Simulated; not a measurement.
# SnS: the cost of one run

Method: DFT PBEsol, scalar-relativistic.

## 1. The structure to begin with

Symmetry: Fm-3m, No. 225, cubic system. The conventional cell has a = 5.800 Å, b = 5.800 Å, c = 5.800 Å, α = 90.00°, β = 90.00°, γ = 90.00°. Sn (site symmetry m-3m) has 6 S at 2.90 Å as nearest neighbours. S (site symmetry m-3m) has 6 Sn at 2.90 Å as nearest neighbours.

Structure file:

```cif
data_structure
_symmetry_space_group_name_H-M 'P 1'
_symmetry_Int_Tables_number 1
_cell_length_a 4.1012
_cell_length_b 4.1012
_cell_length_c 4.1012
_cell_angle_alpha 60.000
_cell_angle_beta 60.000
_cell_angle_gamma 60.000
_cell_volume 48.78
loop_
_atom_site_label
_atom_site_type_symbol
_atom_site_fract_x
_atom_site_fract_y
_atom_site_fract_z
_atom_site_occupancy
Sn1 Sn 0.50000 0.50000 0.50000 1
S1 S 0.00000 0.00000 0.00000 1
```

Atoms are numbered in the order of the input: Sn1, S2.

## 2. The deformed structure

Space group Fm-3m before, I4/mmm after.

## 3. LAPW, all electrons

Contents of input.yaml:

```yaml
crystal:
  lattice:
    - [0.0, 2.929, 2.9]
    - [2.929, 0.0, 2.9]
    - [2.929, 2.929, 0.0]
  atoms:
    - { symbol: Sn, position: [0.5, 0.5, 0.5] }
    - { symbol: S, position: [0.0, 0.0, 0.0] }
kpoints:
  mp_grid: { grid: [9, 9, 9] }
  band_path:
    path:
      - [0.0, 0.0, 0.0]
      - [0.0, 0.5, 0.5]
      - [0.25, 0.75, 0.5]
      - [0.0, 0.5, 0.0]
      - [0.0, 0.0, 0.0]
      - [0.5, 0.5, 0.0]
      - [0.3775125, 0.6224875, 0.0]
      - [-0.3775125, 0.3775125, 0.0]
      - [0.0, 0.0, 0.0]
    npoints: 5
scf:
  occupations: { method: fermi_dirac, width: 0.03 }
hamiltonian:
  xc: pbesol
  pseudopotentials: { kind: all_electron, lapw: { basis_error: 0.0005 } }
output:
  forces: true
  stress: true
  eigenvalues: true
```

Command:

```bash
$ dft run input.yaml --threads 1 --pin off --max-ram 3072MiB --backend cpu --events-out ev --progress --plain --runs-dir out
```

What time and memory should one allow on 1 thread of Arm Neoverse V1, shared host?

About 15 s, with a peak of 0.36 GiB.
